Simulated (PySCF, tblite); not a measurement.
**C₁₁H₁₂: geometry, infrared bands and NMR shifts**

Wanted: the infrared bands and NMR shifts of C₁₁H₁₂ (`CC#CCc1ccccc1C`), by calculation.

Computed with tblite 0.8.0 and PySCF 2.14.0, with density-fitted response routines of our own, on a single molecule in the gas phase. Atoms count from 0, in the outputs and in this text.

## 1. Starting geometry

23 atoms, charge 0, multiplicity 1; geometry from: force field or distance geometry start.

Bonds of the start (Å): C0–C1 1.48, C1–C2 1.18, C2–C3 1.48, C3–C4 1.53, C4–C5 1.41, C5–C6 1.39, C6–C7 1.39, C7–C8 1.39, C8–C9 1.40, C9–C10 1.50, C9–C4 1.41, C0–H11 1.09, C0–H12 1.11, C0–H13 1.09, C3–H14 1.09, C3–H15 1.08, C5–H16 1.09, C6–H17 1.09, C7–H18 1.09, C8–H19 1.09, C10–H20 1.09, C10–H21 1.10, C10–H22 1.10.

## 2. Geometry optimisation with GFN2-xTB

Job settings and geometry (Å):

```
{"job": {"kind": "relax", "xc": "GFN2-xTB", "basis": "xTB"}, "charge": 0, "multiplicity": 1}
C      3.708600     1.324600     1.311300
C      2.629400     1.026500     0.348300
C      1.764100     0.763300    -0.416600
C      0.677600     0.464000    -1.381500
C     -0.401300    -0.414000    -0.753000
C     -0.284500    -1.811100    -0.870800
C     -1.238600    -2.655600    -0.321100
C     -2.326000    -2.118900     0.358900
C     -2.457400    -0.744100     0.483200
C     -1.506000     0.126800    -0.057400
C     -1.687700     1.610000     0.104300
H      4.099800     0.407100     1.753100
H      3.320600     1.958400     2.135000
H      4.525200     1.858100     0.818800
H      1.096900    -0.044900    -2.246500
H      0.238000     1.381900    -1.754300
H      0.574800    -2.243400    -1.380800
H     -1.132300    -3.741300    -0.411200
H     -3.082800    -2.778400     0.791100
H     -3.317100    -0.341200     1.023000
H     -1.876800     2.088300    -0.859800
H     -0.799600     2.062800     0.566900
H     -2.529600     1.848100     0.769300
```

The run is started by

```console
OMP_NUM_THREADS=1 python probes_run.py task.json out
```

This one command runs all jobs of the session in turn.

Output:

```text
step      E/eV     max force
  0    -805.48737    2.552
  1    -805.37738    5.889
  2    -805.54684    0.470
  3    -805.55781    0.225
  4    -805.57382    0.628
  5    -805.58075    0.329
  6    -805.58528    0.130
  7    -805.58882    0.244
  8    -805.59123    0.217
  9    -805.59267    0.088
 10    -805.59351    0.071
 11    -805.59410    0.107
 12    -805.59461    0.097
 13    -805.59509    0.052
 14    -805.59550    0.060
 15    -805.59588    0.049
 16    -805.59635    0.063
 17    -805.59690    0.060
 18    -805.59737    0.050
 19    -805.59766    0.047
 20    -805.59786    0.045
 21    -805.59809    0.034
 22    -805.59837    0.051
 23    -805.59858    0.046
 24    -805.59871    0.024
 25    -805.59879    0.021
 26    -805.59889    0.030
 27    -805.59903    0.037
 28    -805.59919    0.029
 29    -805.59936    0.032
 30    -805.59957    0.037
 31    -805.59982    0.042
 32    -805.60008    0.043
 33    -805.60032    0.035
 34    -805.60057    0.041
 35    -805.60088    0.044
 36    -805.60126    0.045
 37    -805.60164    0.037
 38    -805.60194    0.037
 39    -805.60222    0.041
 40    -805.60255    0.045
 41    -805.60292    0.043
 42    -805.60325    0.033
 43    -805.60355    0.035
 44    -805.60390    0.045
 45    -805.60440    0.057
 46    -805.60496    0.050
 47    -805.60542    0.043
 48    -805.60573    0.037
 49    -805.60600    0.039
 50    -805.60631    0.040
 51    -805.60663    0.055
 52    -805.60691    0.050
 53    -805.60718    0.040
 54    -805.60749    0.051
 55    -805.60788    0.045
 56    -805.60832    0.057
 57    -805.60877    0.057
 58    -805.60917    0.040
 59    -805.60949    0.039
 60    -805.60972    0.035
 61    -805.60989    0.029
 62    -805.61004    0.028
 63    -805.61021    0.036
 64    -805.61037    0.031
 65    -805.61053    0.028
 66    -805.61068    0.026
 67    -805.61088    0.032
 68    -805.61113    0.041
 69    -805.61141    0.034
 70    -805.61163    0.038
 71    -805.61180    0.034
 72    -805.61193    0.026
 73    -805.61203    0.020
 74    -805.61212    0.018
 75    -805.61219    0.018
 76    -805.61228    0.019
 77    -805.61236    0.018
 78    -805.61243    0.016
 79    -805.61249    0.018
 80    -805.61256    0.020
 81    -805.61264    0.023
 82    -805.61274    0.023
 83    -805.61282    0.020
 84    -805.61289    0.020
 85    -805.61298    0.026
 86    -805.61307    0.026
 87    -805.61316    0.019
 88    -805.61321    0.016
 89    -805.61326    0.017
 90    -805.61333    0.021
 91    -805.61341    0.023
 92    -805.61351    0.020
 93    -805.61359    0.019
 94    -805.61366    0.016
 95    -805.61372    0.015
 96    -805.61379    0.020
 97    -805.61387    0.024
 98    -805.61396    0.023
 99    -805.61406    0.022
100    -805.61416    0.024
101    -805.61426    0.025
102    -805.61437    0.027
103    -805.61451    0.025
104    -805.61470    0.029
105    -805.61491    0.038
106    -805.61513    0.037
107    -805.61533    0.064
108    -805.61559    0.076
109    -805.61593    0.060
110    -805.61642    0.040
111    -805.61658    0.037
112    -805.61673    0.035
113    -805.61684    0.030
114    -805.61695    0.020
115    -805.61704    0.018
116    -805.61708    0.015
117    -805.61711    0.012
118    -805.61714    0.013
119    -805.61716    0.011
120    -805.61717    0.009
```

The steps of the relaxation: (not every step is listed) (the energy doesn't fall at every step)

| step | energy from step 0 (eV) | largest force (eV/Å) |
| --- | --- | --- |
| 0 | 0.0000 | 2.5515 |
| 1 | 0.1100 | 5.8889 |
| 2 | -0.0595 | 0.4703 |
| 3 | -0.0704 | 0.2252 |
| 4 | -0.0864 | 0.6276 |
| 5 | -0.0934 | 0.3292 |
| 6 | -0.0979 | 0.1296 |
| 7 | -0.1014 | 0.2441 |
| 8 | -0.1039 | 0.2169 |
| 18 | -0.1100 | 0.0497 |
| 28 | -0.1118 | 0.0291 |
| 38 | -0.1146 | 0.0366 |
| 48 | -0.1184 | 0.0366 |
| 58 | -0.1218 | 0.0400 |
| 68 | -0.1238 | 0.0408 |
| 78 | -0.1251 | 0.0156 |
| 88 | -0.1258 | 0.0162 |
| 98 | -0.1266 | 0.0230 |
| 108 | -0.1282 | 0.0764 |
| 115 | -0.1297 | 0.0176 |
| 116 | -0.1297 | 0.0150 |
| 117 | -0.1297 | 0.0116 |
| 118 | -0.1298 | 0.0130 |
| 119 | -0.1298 | 0.0110 |
| 120 | -0.1298 | 0.0095 |

Close pairs (by a distance rule), those that changed most:

| bond | before (Å) | after (Å) | change (Å) |
| --- | --- | --- | --- |
| C2–C3 | 1.484 | 1.454 | -0.029 |
| C0–C1 | 1.477 | 1.448 | -0.029 |
| C4–C5 | 1.407 | 1.387 | -0.020 |
| C0–H12 | 1.109 | 1.090 | -0.019 |
| C3–C4 | 1.526 | 1.509 | -0.018 |
| C4–C9 | 1.413 | 1.397 | -0.016 |
| C6–H17 | 1.095 | 1.080 | -0.014 |
| C1–C2 | 1.185 | 1.198 | +0.014 |

The final coordinates are the input of the step that follows.

## 3. Infrared spectrum with GFN2-xTB

Job settings and geometry (Å):

```
{"job": {"kind": "ir", "xc": "GFN2-xTB", "basis": "xTB"}, "charge": 0, "multiplicity": 1}
C      3.423937     1.501083     1.362733
C      2.460099     1.094402     0.361853
C      1.670018     0.766064    -0.477330
C      0.695935     0.334965    -1.467382
C     -0.379012    -0.503960    -0.821385
C     -0.393547    -1.876589    -1.022173
C     -1.360670    -2.672938    -0.435223
C     -2.327533    -2.093831     0.365800
C     -2.314204    -0.726677     0.576688
C     -1.349121     0.083178    -0.005600
C     -1.363729     1.562761     0.233534
H      3.836406     0.623296     1.860064
H      2.945372     2.136008     2.108599
H      4.237050     2.056844     0.895655
H      1.210209    -0.248143    -2.236573
H      0.256117     1.217506    -1.942302
H      0.364033    -2.329425    -1.647071
H     -1.358891    -3.739846    -0.603562
H     -3.089807    -2.704131     0.827516
H     -3.067832    -0.276867     1.207831
H     -1.600013     2.096996    -0.687773
H     -0.388423     1.903869     0.576966
H     -2.111148     1.822423     0.979212
```

Output:

```text
mode    cm-1     km/mol
  1     -20.7      0.01
  2      41.8      0.11
  3      59.7      0.08
  4     149.3      0.42
  5     155.1      0.52
  6     201.5      2.21
  7     224.0      3.06
  8     265.8      1.46
  9     292.4      0.47
 10     314.0      0.47
 11     354.9      0.25
 12     393.2      0.29
 13     423.8      2.15
 14     480.4      0.71
 15     531.0      0.37
 16     579.2      1.05
 17     675.8      0.22
 18     756.3     10.91
 19     784.9      4.52
 20     808.2      1.64
 21     832.3      0.71
 22     881.1      0.11
 23     913.1      0.13
 24     922.6      3.52
 25     927.6      0.42
 26    1008.7      6.33
 27    1027.5      7.45
 28    1028.8      8.29
 29    1030.9      9.25
 30    1105.8      0.64
 31    1113.0      5.57
 32    1149.8      0.28
 33    1185.5      0.01
 34    1197.0     10.42
 35    1204.6     22.37
 36    1257.9      5.37
 37    1272.8     10.19
 38    1296.0     12.74
 39    1328.1      0.22
 40    1392.7      1.57
 41    1404.0      4.68
 42    1439.5      0.83
 43    1449.1      1.37
 44    1460.2      4.60
 45    1461.2      4.19
 46    1483.4      3.71
 47    1488.3     11.05
 48    1493.0      4.32
 49    1589.5      2.50
 50    1608.0      4.72
 51    2418.2      0.72
 52    2936.3     24.59
 53    2957.5     36.63
 54    2990.4     27.95
 55    2997.1     28.43
 56    2999.0     27.92
 57    3007.4     35.86
 58    3023.6     11.22
 59    3041.7     24.58
 60    3064.2     27.69
 61    3067.7     14.17
 62    3077.8     75.66
 63    3089.5     75.53
```

Which atoms move in the most intense modes:

| cm⁻¹ | km/mol | atoms |
| --- | --- | --- |
| 2958 | 36.6 | H14 81 %, H15 14 % |
| 2990 | 27.9 | H20 89 % |
| 2997 | 28.4 | H12 69 %, H13 17 % |
| 2999 | 27.9 | H13 45 %, H11 44 % |
| 3007 | 35.9 | H11 44 %, H13 31 %, H12 23 % |
| 3064 | 27.7 | H16 78 %, H17 13 % |
| 3078 | 75.7 | H17 38 %, H18 31 %, H19 16 % |
| 3090 | 75.5 | H17 41 %, H18 41 % |

## 4. Shielding tensors: PBE0/pcSseg-1

Settings changed since step 3:

```diff
@@ -1,2 +1,2 @@
-{"job": {"kind": "ir", "xc": "GFN2-xTB", "basis": "xTB"}, "charge": 0, "multiplicity": 1}
+{"job": {"kind": "nmr", "xc": "PBE0", "basis": "pcSseg-1"}, "charge": 0, "multiplicity": 1}
 C      3.423937     1.501083     1.362733
```

Level: GIAO PBE0/pcSseg-1 NMR shielding, non-relativistic, gas phase.

Output:

```text
coarse grid: 19392 points
cycle   1  E = -425.6330689986  dE =  1.797e+00  |g| = 4.826e-01  |ddm| = 4.990e+00
cycle   2  E = -425.6446216748  dE = -1.155e-02  |g| = 4.494e-01  |ddm| = 1.372e+00
cycle   3  E = -425.6986968670  dE = -5.408e-02  |g| = 4.671e-02  |ddm| = 6.190e-01
cycle   4  E = -425.6987988829  dE = -1.020e-04  |g| = 4.074e-02  |ddm| = 8.434e-02
cycle   5  E = -425.6992056342  dE = -4.068e-04  |g| = 1.265e-02  |ddm| = 5.015e-02
cycle   6  E = -425.6992409673  dE = -3.533e-05  |g| = 4.245e-03  |ddm| = 1.392e-02
cycle   7  E = -425.6992450660  dE = -4.099e-06  |g| = 1.066e-03  |ddm| = 4.072e-03
final grid: 187752 points
cycle   8  E = -425.7668587034  dE = -6.468e-05  |g| = 9.250e-03  |ddm| = 7.576e-02
cycle   9  E = -425.7668556866  dE =  3.017e-06  |g| = 9.989e-03  |ddm| = 2.394e-02
cycle  10  E = -425.7668808892  dE = -2.520e-05  |g| = 1.971e-03  |ddm| = 1.231e-02
cycle  11  E = -425.7668818281  dE = -9.389e-07  |g| = 3.903e-04  |ddm| = 1.834e-03
cycle  12  E = -425.7668818519  dE = -2.381e-08  |g| = 2.223e-04  |ddm| = 5.356e-04
cycle  13  E = -425.7668818641  dE = -1.224e-08  |g| = 5.703e-05  |ddm| = 2.565e-04
cycle  14  E = -425.7668818650  dE = -8.425e-10  |g| = 1.294e-05  |ddm| = 7.493e-05
converged SCF energy = -425.7668818650

GIAO shielding tensors (ppm)
atom      isotropic    diamagn.    paramagn.     s11        s22        s33       span
  0 C      182.237     253.602     -71.365    174.673    175.128    196.912     22.239
  1 C      103.227     268.989    -165.762     19.042     27.007    263.632    244.590
  2 C      102.960     267.511    -164.551     11.893     21.255    275.732    263.839
  3 C      159.059     247.295     -88.236    146.747    157.802    172.628     25.881
  4 C       44.111     261.289    -217.178    -55.381     19.464    168.250    223.631
  5 C       52.555     251.305    -198.750    -51.396     49.595    159.466    210.862
  6 C       55.303     254.807    -199.504    -53.560     43.383    176.084    229.644
  7 C       54.349     254.995    -200.646    -55.632     42.407    176.272    231.904
  8 C       51.176     251.038    -199.863    -54.379     50.288    157.618    211.997
  9 C       44.335     260.013    -215.678    -55.292     13.974    174.322    229.614
 10 C      164.694     248.373     -83.678    149.611    159.317    185.155     35.543
 11 H       29.830      30.250      -0.420     24.424     28.318     36.748     12.323
 12 H       29.821      31.062      -1.240     24.175     28.790     36.499     12.324
 13 H       29.747      25.471       4.276     24.450     27.650     37.140     12.690
 14 H       28.335      30.982      -2.647     23.311     27.444     34.252     10.941
 15 H       28.162      30.195      -2.033     25.433     26.576     32.478      7.044
 16 H       24.328      33.612      -9.284     20.487     23.518     28.979      8.493
 17 H       24.285      30.239      -5.955     20.843     25.088     26.923      6.080
 18 H       24.260      29.807      -5.546     20.853     25.112     26.816      5.963
 19 H       24.239      32.706      -8.468     20.457     23.643     28.616      8.159
 20 H       29.273      29.840      -0.566     24.858     27.918     35.044     10.187
 21 H       28.389      32.611      -4.222     22.002     29.106     34.058     12.056
 22 H       29.521      30.891      -1.370     24.314     28.811     35.438     11.123
```

Run time: 77 s. Hardware: 1 thread of Arm Neoverse V1, shared host; peak memory 1.1 GiB.

The references, computed at this level on geometries of the same kind, shield at (ppm): 1H TMS 31.72, 13C TMS 186.9. Their shielding less the atom's gives the shift. The references are single molecules in the gas phase. Atoms listed in one row are averaged.

| atoms | environment | σ (ppm) | δ (ppm) | δ scaled to CDCl3 |
| --- | --- | --- | --- | --- |
| C4 | substituted aromatic carbon | 44.1 | 142.8 | 137.5 |
| C9 | substituted aromatic carbon | 44.3 | 142.6 | 137.3 |
| C8 | aromatic CH | 51.2 | 135.7 | 130.6 |
| C5 | aromatic CH | 52.6 | 134.4 | 129.2 |
| C7 | aromatic CH | 54.3 | 132.6 | 127.5 |
| C6 | aromatic CH | 55.3 | 131.6 | 126.5 |
| C2 | alkyne carbon | 103.0 | 84.0 | 80.0 |
| C1 | alkyne carbon | 103.2 | 83.7 | 79.8 |
| C3 | sp3 CH2 on an aromatic ring | 159.1 | 27.9 | 25.3 |
| C10 | methyl carbon on an aromatic ring | 164.7 | 22.2 | 19.8 |
| C0 | propargylic methyl carbon | 182.2 | 4.7 | 2.7 |
| H19 | hydrogen on an aromatic CH | 24.24 | 7.48 | 7.16 |
| H18 | hydrogen on an aromatic CH | 24.26 | 7.46 | 7.14 |
| H17 | hydrogen on an aromatic CH | 24.28 | 7.43 | 7.11 |
| H16 | hydrogen on an aromatic CH | 24.33 | 7.39 | 7.07 |
| H14, H15 | hydrogen on an sp3 CH2 on an aromatic ring | 28.25 | 3.47 | 3.38 |
| H20, H21, H22 | hydrogen on a methyl carbon on an aromatic ring | 29.06 | 2.66 | 2.61 |
| H11, H12, H13 | hydrogen on a propargylic methyl carbon | 29.80 | 1.92 | 1.91 |

The scaled column applies a straight-line fit of computed shieldings to shifts measured in CDCl3 (root-mean-square error 0.16 ppm for H, 1.9 ppm for C).

The run also stored atomic charges by several schemes (e):

| atoms | Mulliken | IAO | Hirshfeld | ESP fit |
| --- | --- | --- | --- | --- |
| C0 | -0.18 | -0.43 | -0.10 | -0.57 |
| C1 | -0.31 | -0.06 | -0.06 | 0.06 |
| C2 | -0.03 | -0.07 | -0.06 | -0.10 |
| C3 | -0.07 | -0.27 | -0.05 | -0.46 |
| C4 | -0.23 | 0.01 | 0.01 | 0.05 |
| C5 | -0.04 | -0.16 | -0.05 | -0.18 |
| C6 | -0.06 | -0.16 | -0.06 | -0.23 |
| C7 | -0.06 | -0.15 | -0.05 | -0.11 |
| C8 | -0.05 | -0.16 | -0.06 | -0.34 |
| C9 | -0.28 | 0.01 | 0.01 | 0.33 |
| C10 | -0.12 | -0.43 | -0.12 | -0.57 |

Mayer bond orders: C0–C1 1.22, C1–C2 2.66, C2–C3 1.06, C3–C4 1.10, C4–C5 1.45, C5–C6 1.44, C6–C7 1.44, C7–C8 1.44, C8–C9 1.45, C9–C10 1.10, C9–C4 1.35.

Ring of atoms C4, C5, C6, C7, C8, C9: NICS(0) -8.7, NICS(1) -11.3, NICS(1)zz -28.2 ppm.

The fields below are evaluated on a grid from the run's orbitals.

Frontier orbitals at PBE0/pcSseg-1, with the share of their density that lies nearest to each atom:

| orbital | energy (eV) | lies on |
| --- | --- | --- |
| HOMO | -6.82 | C4, C6, C9 about 18 % each; C7 15 %; C1, C2 about 7 % each |
| LUMO | -0.06 | C4, C7 about 23 % each; C5, C8, C9 about 8 % each; C6 6 % |

ELF in a plane through or near 6 of the atoms.

Ten even steps from ' ' (0.00) to '@' (1.00):
```
                                                        
                                                        
                                                        
                          ..**%%--                      
                        ..--%%@@**                      
                    ..%%##++**%%--                      
                    ..@@@@++@@==::  ....                
                      ==@@****@@++++++==::              
                ==++==      ------##++==::..            
        ==::  ::**%%%%**....++@@##::....--..            
      ::%%++  --##%%----++++++::++    ..--::            
      ::%%++  --##%%----****++==%%==--====::            
        ::    ::**%%##++::..::##::**%%**==..            
                --====..      ####**++--::              
                  ..        ==@@@@##..  ..              
                            ==@@@@**                    
                              ++**..                    
                                                        
                                                        
                                                        
```
The map spans 14.7 Å across and 11.0 Å up, centred on the molecule. Atoms in the plane (x, y in Å): C2 (-1.7, -0.5), C4 (0.7, -0.5), C5 (1.5, -1.6), C10 (0.2, 2.0), H16 (1.2, -2.5), H21 (-0.8, 1.8).

On the surface of density 0.002 e/bohr³ the electrostatic potential runs from -1.00 V near C2 to 0.78 V near H14.

## 5. Results

| quantity | value |
| --- | --- |
| strongest single infrared mode (GFN2-xTB) | 3078 cm⁻¹, 76 km/mol |
| zero-point energy (GFN2-xTB) | 118.8 kcal/mol |
| 13C shifts against TMS (PBE0/pcSseg-1) | 142.8, 142.6, 135.7, 134.4, 132.6, 131.6, 84.0, 83.7, 27.9, 22.2, 4.7 ppm |
| 1H shifts against TMS (PBE0/pcSseg-1) | 7.48, 7.46, 7.43, 7.39, 3.47, 2.66, 1.92 ppm |
| surface potential, least and greatest | -1.00 V and 0.78 V |

The optimisation took 120 steps and gained 0.130 eV; among the bonded pairs, C2–C3 (with another pair as far) changed most, from 1.484 to 1.454 Å. The lowest mode is imaginary (21i cm⁻¹), so the xTB geometry is not a minimum. The strongest single mode, at 3078 cm⁻¹, is carried by H17, H18, H19. GFN2-xTB is a fitted tight-binding method: band positions and strengths are rough. Its intensities can rank the bands wrongly. At PBE0/pcSseg-1: The widest tensor belongs to C2: span 264 ppm, with a paramagnetic part of -165 ppm. NICS(1)zz of -28 ppm above the planar ring from C4 marks a diatropic (aromatic) ring current.
